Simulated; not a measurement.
# The pair CO···H₂: a pair, distance and slip

A grid of calculations on the pair CO···H₂, to see where the energy is lowest and how it rises around there.

Program: an electronic-structure code. Level of theory: RKS wB97X-V/def2-TZVPD. These are calculated values, not measurements.

## (1) The system as given

4 atoms, charge 0, spin multiplicity 1.

Atoms are counted from 1 here; the program's logs count them from 0.

Bond lengths: C1–O2 1.142 Å, H3–H4 0.768 Å.

Geometry (Å):

| atom | x (Å) | y (Å) | z (Å) |
| --- | --- | --- | --- |
| C1 | -0.0907 | 0.3278 | -1.3816 |
| O2 | 0.4132 | -0.0991 | -2.3129 |
| H3 | -0.0293 | -0.3141 | 2.1474 |
| H4 | -0.2931 | 0.0855 | 1.5471 |

## (2) Relaxing the molecule

Input file input.yaml:

```yaml
crystal:
  periodic: [false, false, false]
  atoms:
    - { symbol: C, position_ang: [-0.090731, 0.32777, -1.38156] }
    - { symbol: O, position_ang: [0.413204, -0.099129, -2.312862] }
    - { symbol: H, position_ang: [-0.02934, -0.314084, 2.147363] }
    - { symbol: H, position_ang: [-0.293133, 0.085543, 1.547059] }
basis:
  gaussian: { orbitals: def2-TZVPD }
hamiltonian:
  xc: { name: wB97X-V }
output:
  forces: true
relax:
  f_tol: 0.003
  max_steps: 120
```

Run with:

```bash
$ dft run input.yaml --threads 1 --pin off --max-ram 2560MiB --backend cpu --events-out ev --progress --plain --runs-dir out
```

Log:

```text
Warning: RAYON_NUM_THREADS=1 ignored (pool sized by the plan → 1); use --threads N
The last accepted step is kept in <dir> (removed where the run ends without a failure and the disk answers)
Engine: dft, x86_64-unknown-linux-gnu
Functional definition: wB97X-V
  parameter omega = 0.3/bohr
  parameter cx = 0.167
  parameter cx1 = 0.603
  parameter cx2 = 1.194
  parameter css0 = 0.556
  parameter css1 = -0.257
  parameter cos0 = 1.219
  parameter cos1 = -1.850
  parameter b = 6.0
  parameter c = 0.01
  exchange = spin_sum(e_x_unif_sr(omega)*poly(b97_u_x, 1 - cx, cx1, cx2)) + cx*exact_x_sr(omega) + exact_x_lr(omega)
  correlation = spin_sum(e_c_pw_same_spin*poly(b97_u_same, css0, css1))
      + integral(e_c_pw_opposite_spin*poly(b97_u_opposite, cos0, cos1)) + vv10(b, c)
460 factors; their error is unknown
200 factors; integrals over basis functions are off by at most 2.0e-5 eV
mean field evaluation 1: about -3113.9884 eV, gradient 3.3e1 eV
mean field evaluation 2: about -3112.2279 eV, gradient 4.7e1 eV
mean field evaluation 4: about -3115.6380 eV, gradient 5.8e-1 eV
mean field evaluation 8: about -3115.6424 eV, gradient 2.7e-3 eV
mean field -3115.64237047 eV, -114.4977452565 hartree, gradient 8.8e-5 eV, S^2 0.000000; 0 other end points of the search recorded, 0 dependent functions left out
the calculation of the forces begins
reference -3115.64236847 eV, -114.4977451831 hartree; 8, 8 occupied and 87, 87 virtual orbitals, 460 factors
relax step   1: F+E_penalty+E_count = -3115.64237047 eV  Δ(F+E_penalty+E_count) = +0.000e0 eV  max|allowed force component| = 1.574e0 eV/Å  Δτ_max = 0.0000 Å  (25 SCF iters, accepted)
these checks for a lower state are left out or cut short: starts, cluster_reference, orbital_swaps, neighbouring_geometries, increment
460 factors; their error is unknown
200 factors; integrals over basis functions are off by at most 1.8e-5 eV
mean field evaluation 16: about -3115.6470 eV, gradient 3.3e-3 eV
mean field -3115.65046813 eV, -114.4980428402 hartree, gradient 1.5e-5 eV, S^2 0.000000; 0 other end points of the search recorded, 0 dependent functions left out
the calculation of the forces begins
reference -3115.65046610 eV, -114.4980427656 hartree; 8, 8 occupied and 87, 87 virtual orbitals, 460 factors
relax step   2: F+E_penalty+E_count = -3115.65046813 eV  Δ(F+E_penalty+E_count) = -8.098e-3 eV  max|allowed force component| = 1.460e0 eV/Å  Δτ_max = 0.1950 Å  (34 SCF iters, accepted)
these checks for a lower state are left out or cut short: starts, cluster_reference, orbital_swaps, neighbouring_geometries, increment
460 factors; their error is unknown
200 factors; integrals over basis functions are off by at most 1.9e-5 eV
mean field -3115.66197112 eV, -114.4984655671 hartree, gradient 1.1e-5 eV, S^2 0.000000; 0 other end points of the search recorded, 0 dependent functions left out
the calculation of the forces begins
reference -3115.66196910 eV, -114.4984654928 hartree; 8, 8 occupied and 87, 87 virtual orbitals, 460 factors
relax step   3: F+E_penalty+E_count = -3115.66197112 eV  Δ(F+E_penalty+E_count) = -1.150e-2 eV  max|allowed force component| = 9.893e-1 eV/Å  Δτ_max = 0.0440 Å  (31 SCF iters, accepted)
[... from here on, the SCF cycles and remarks between the steps are left out ...]
relax step   4: F+E_penalty+E_count = -3115.66532389 eV  Δ(F+E_penalty+E_count) = -3.353e-3 eV  max|allowed force component| = 7.152e-1 eV/Å  Δτ_max = 0.0187 Å  (30 SCF iters, accepted)
relax step   5: F+E_penalty+E_count = -3115.66909749 eV  Δ(F+E_penalty+E_count) = -3.774e-3 eV  max|allowed force component| = 5.607e-2 eV/Å  Δτ_max = 0.0295 Å  (31 SCF iters, accepted)
relax step   6: F+E_penalty+E_count = -3115.66917051 eV  Δ(F+E_penalty+E_count) = -7.302e-5 eV  max|allowed force component| = 1.626e-2 eV/Å  Δτ_max = 0.0107 Å  (25 SCF iters, accepted)
relax step   7: F+E_penalty+E_count = -3115.66921792 eV  Δ(F+E_penalty+E_count) = -4.741e-5 eV  max|allowed force component| = 2.312e-2 eV/Å  Δτ_max = 0.0164 Å  (31 SCF iters, accepted)
relax step   8: F+E_penalty+E_count = -3115.66924648 eV  Δ(F+E_penalty+E_count) = -2.856e-5 eV  max|allowed force component| = 2.514e-2 eV/Å  Δτ_max = 0.0167 Å  (31 SCF iters, accepted)
relax step   9: F+E_penalty+E_count = -3115.66929765 eV  Δ(F+E_penalty+E_count) = -5.117e-5 eV  max|allowed force component| = 5.854e-2 eV/Å  Δτ_max = 0.0157 Å  (30 SCF iters, accepted)
relax step  10: F+E_penalty+E_count = -3115.66934194 eV  Δ(F+E_penalty+E_count) = -4.429e-5 eV  max|allowed force component| = 1.238e-1 eV/Å  Δτ_max = 0.0240 Å  (29 SCF iters, accepted)
relax step  11: F+E_penalty+E_count = -3115.66958755 eV  Δ(F+E_penalty+E_count) = -2.456e-4 eV  max|allowed force component| = 3.017e-3 eV/Å  Δτ_max = 0.0218 Å  (29 SCF iters, accepted)
relax step  12: F+E_penalty+E_count = -3115.66958810 eV  Δ(F+E_penalty+E_count) = -5.542e-7 eV  max|allowed force component| = 2.955e-3 eV/Å  Δτ_max = 0.0006 Å  (19 SCF iters, accepted)
relax step  13: F+E_penalty+E_count = -3115.66892716 eV  Δ(F+E_penalty+E_count) = +6.609e-4 eV  max|allowed force component| = 3.193e-1 eV/Å  Δτ_max = 0.0507 Å  (30 SCF iters, rejected (line search))
relax step  14: F+E_penalty+E_count = -3115.66968216 eV  Δ(F+E_penalty+E_count) = -9.406e-5 eV  max|allowed force component| = 8.046e-2 eV/Å  Δτ_max = 0.0247 Å  (30 SCF iters, accepted)
relax step  15: F+E_penalty+E_count = -3115.66977200 eV  Δ(F+E_penalty+E_count) = -8.984e-5 eV  max|allowed force component| = 1.381e-1 eV/Å  Δτ_max = 0.0277 Å  (30 SCF iters, accepted)
relax step  16: F+E_penalty+E_count = -3115.66994851 eV  Δ(F+E_penalty+E_count) = -1.765e-4 eV  max|allowed force component| = 8.867e-2 eV/Å  Δτ_max = 0.0199 Å  (30 SCF iters, accepted)
relax step  17: F+E_penalty+E_count = -3115.67013059 eV  Δ(F+E_penalty+E_count) = -1.821e-4 eV  max|allowed force component| = 4.619e-3 eV/Å  Δτ_max = 0.0200 Å  (30 SCF iters, accepted)
relax step  18: F+E_penalty+E_count = -3115.67023150 eV  Δ(F+E_penalty+E_count) = -1.009e-4 eV  max|allowed force component| = 6.515e-2 eV/Å  Δτ_max = 0.0207 Å  (30 SCF iters, accepted)
relax step  19: F+E_penalty+E_count = -3115.66921080 eV  Δ(F+E_penalty+E_count) = +1.021e-3 eV  max|allowed force component| = 4.931e-1 eV/Å  Δτ_max = 0.0488 Å  (29 SCF iters, rejected (line search))
relax step  20: F+E_penalty+E_count = -3115.67041642 eV  Δ(F+E_penalty+E_count) = -1.849e-4 eV  max|allowed force component| = 1.770e-3 eV/Å  Δτ_max = 0.0231 Å  (29 SCF iters, accepted)
relax step  21: F+E_penalty+E_count = -3115.67048972 eV  Δ(F+E_penalty+E_count) = -7.329e-5 eV  max|allowed force component| = 1.210e-1 eV/Å  Δτ_max = 0.0246 Å  (30 SCF iters, accepted)
relax step  22: F+E_penalty+E_count = -3115.67059088 eV  Δ(F+E_penalty+E_count) = -1.012e-4 eV  max|allowed force component| = 1.403e-1 eV/Å  Δτ_max = 0.0214 Å  (30 SCF iters, accepted)
relax step  23: F+E_penalty+E_count = -3115.67074947 eV  Δ(F+E_penalty+E_count) = -1.586e-4 eV  max|allowed force component| = 6.651e-2 eV/Å  Δτ_max = 0.0148 Å  (29 SCF iters, accepted)
relax step  24: F+E_penalty+E_count = -3115.67090150 eV  Δ(F+E_penalty+E_count) = -1.520e-4 eV  max|allowed force component| = 1.508e-3 eV/Å  Δτ_max = 0.0205 Å  (30 SCF iters, accepted)
relax step  25: F+E_penalty+E_count = -3115.53422564 eV  Δ(F+E_penalty+E_count) = +1.367e-1 eV  max|allowed force component| = 4.466e0 eV/Å  Δτ_max = 0.1671 Å  (33 SCF iters, rejected (line search))
relax step  26: F+E_penalty+E_count = -3115.66211647 eV  Δ(F+E_penalty+E_count) = +8.785e-3 eV  max|allowed force component| = 1.183e0 eV/Å  Δτ_max = 0.0828 Å  (34 SCF iters, rejected (line search))
relax step  27: F+E_penalty+E_count = -3115.67051273 eV  Δ(F+E_penalty+E_count) = +3.888e-4 eV  max|allowed force component| = 3.096e-1 eV/Å  Δτ_max = 0.0413 Å  (30 SCF iters, rejected (line search))
relax step  28: F+E_penalty+E_count = -3115.67098548 eV  Δ(F+E_penalty+E_count) = -8.398e-5 eV  max|allowed force component| = 7.825e-2 eV/Å  Δτ_max = 0.0202 Å  (30 SCF iters, accepted)
relax step  29: F+E_penalty+E_count = -3115.67098442 eV  Δ(F+E_penalty+E_count) = +1.063e-6 eV  max|allowed force component| = 1.773e-1 eV/Å  Δτ_max = 0.0265 Å  (30 SCF iters, rejected (line search))
relax step  30: F+E_penalty+E_count = -3115.67108381 eV  Δ(F+E_penalty+E_count) = -9.833e-5 eV  max|allowed force component| = 2.083e-2 eV/Å  Δτ_max = 0.0129 Å  (30 SCF iters, accepted)
relax step  31: F+E_penalty+E_count = -3115.67113175 eV  Δ(F+E_penalty+E_count) = -4.794e-5 eV  max|allowed force component| = 1.179e-1 eV/Å  Δτ_max = 0.0249 Å  (30 SCF iters, accepted)
relax step  32: F+E_penalty+E_count = -3115.67119554 eV  Δ(F+E_penalty+E_count) = -6.379e-5 eV  max|allowed force component| = 1.142e-1 eV/Å  Δτ_max = 0.0203 Å  (29 SCF iters, accepted)
these checks for a lower state are left out or cut short: starts, cluster_reference, orbital_swaps, neighbouring_geometries, increment
460 factors; their error is unknown
200 factors; integrals over basis functions are off by at most 4.0e-5 eV
mean field evaluation 256: about -3115.6713 eV, gradient 1.5e-1 eV
mean field -3115.67129226 eV, -114.4988081126 hartree, gradient 1.4e-5 eV, S^2 0.000000; 0 other end points of the search recorded, 0 dependent functions left out
the calculation of the forces begins
reference -3115.67129021 eV, -114.4988080373 hartree; 8, 8 occupied and 87, 87 virtual orbitals, 460 factors
relax step  33: F+E_penalty+E_count = -3115.67129226 eV  Δ(F+E_penalty+E_count) = -9.671e-5 eV  max|allowed force component| = 1.033e-3 eV/Å  Δτ_max = 0.0103 Å  (30 SCF iters, accepted)
460 factors; their error is unknown
200 factors; integrals over basis functions are off by at most 4.0e-5 eV
mean field -3115.67129226 eV, -114.4988081126 hartree, gradient 2.7e-5 eV, S^2 0.000000; 1 other end points of the search recorded, 0 dependent functions left out
the calculation of the forces begins
reference -3115.67129021 eV, -114.4988080373 hartree; 8, 8 occupied and 87, 87 virtual orbitals, 460 factors
Total energy: -3115.67129021 eV, -114.4988080373 hartree
Atom 0 at     0.091081     0.136591    -1.488081 Å, force     0.000879    -0.000840    -0.001033 eV/Å
Atom 1 at     0.285752     0.092845    -2.596078 Å, force    -0.000801     0.000769     0.000920 eV/Å
Atom 2 at    -0.193226    -0.168835     2.410627 Å, force    -0.000676     0.000697     0.000481 eV/Å
Atom 3 at    -0.183606    -0.060502     1.673531 Å, force     0.000598    -0.000626    -0.000368 eV/Å
Dipole moment:     0.003976     0.000468    -0.031035 e Å
```

It took 49 s on 1 thread of Intel Xeon 6975P-C (Granite Rapids), shared host; peak memory 0.17 GiB.

Along the way: (the energy doesn't fall at every step)

| step | energy from step 1 (eV) | largest force component (eV/Å) |
| --- | --- | --- |
| 1 | 0.0000 | 1.5737 |
| 2 | -0.0081 | 1.4602 |
| 3 | -0.0196 | 0.9893 |
| 4 | -0.0230 | 0.7152 |
| 5 | -0.0267 | 0.0561 |
| 6 | -0.0268 | 0.0163 |
| 7 | -0.0268 | 0.0231 |
| 8 | -0.0269 | 0.0251 |
| 9 | -0.0269 | 0.0585 |
| 10 | -0.0270 | 0.1238 |
| 11 | -0.0272 | 0.0030 |
| 12 | -0.0272 | 0.0030 |
| 13 | -0.0266 | 0.3193 |
| 14 | -0.0273 | 0.0805 |
| 15 | -0.0274 | 0.1381 |
| 16 | -0.0276 | 0.0887 |
| 17 | -0.0278 | 0.0046 |
| 18 | -0.0279 | 0.0652 |
| 19 | -0.0268 | 0.4931 |
| 20 | -0.0280 | 0.0018 |
| 21 | -0.0281 | 0.1210 |
| 22 | -0.0282 | 0.1403 |
| 23 | -0.0284 | 0.0665 |
| 24 | -0.0285 | 0.0015 |
| 25 | 0.1081 | 4.4656 |
| 26 | -0.0197 | 1.1832 |
| 27 | -0.0281 | 0.3096 |
| 28 | -0.0286 | 0.0782 |
| 29 | -0.0286 | 0.1773 |
| 30 | -0.0287 | 0.0208 |
| 31 | -0.0288 | 0.1179 |
| 32 | -0.0288 | 0.1142 |
| 33 | -0.0289 | 0.0010 |

Distances of close pairs at the start and the end, largest changes first:

| bond | before (Å) | after (Å) | change (Å) |
| --- | --- | --- | --- |
| H3–H4 | 0.768 | 0.745 | -0.023 |
| C1–O2 | 1.142 | 1.126 | -0.016 |

## (3) The part H2 alone, at the geometry typed

Input file input.yaml:

```yaml
crystal:
  periodic: [false, false, false]
  atoms:
    - { symbol: H, position_ang: [-0.193226, -0.168835, 2.410627] }
    - { symbol: H, position_ang: [-0.183606, -0.060502, 1.673531] }
basis:
  gaussian: { orbitals: def2-TZVPD }
hamiltonian:
  xc: { name: wB97X-V }
output:
  forces: true
```

Run with:

```bash
$ dft run input.yaml --threads 1 --pin off --max-ram 2560MiB --backend cpu --events-out ev --progress --plain --runs-dir out
```

Log, shortened:

```text
Warning: RAYON_NUM_THREADS=1 ignored (pool sized by the plan → 1); use --threads N
[...]
[... 1 set-up line as earlier in the session ...]
[...]
      + integral(e_c_pw_opposite_spin*poly(b97_u_opposite, cos0, cos1)) + vv10(b, c)
102 factors; their error is unknown
72 factors; integrals over basis functions are off by at most 1.6e-5 eV
[...]
mean field -31.90216234 eV, -1.1723828419 hartree, gradient 1.2e-5 eV, S^2 0.000000; 0 other end points of the search recorded, 0 dependent functions left out
[...]
reference -31.90216139 eV, -1.1723828069 hartree; 1, 1 occupied and 17, 17 virtual orbitals, 102 factors
Total energy: -31.90216139 eV, -1.1723828069 hartree
Atom 0 at    -0.193226    -0.168835     2.410627 Å, force     0.000280     0.003157    -0.021479 eV/Å
Atom 1 at    -0.183606    -0.060502     1.673531 Å, force    -0.000280    -0.003157     0.021479 eV/Å
Dipole moment:     0.000000     0.000000    -0.000000 e Å
```

It took 0.15 s on 1 thread of Intel Xeon 6975P-C (Granite Rapids), shared host; peak memory 0.08 GiB.

[end of part 1 of 2]
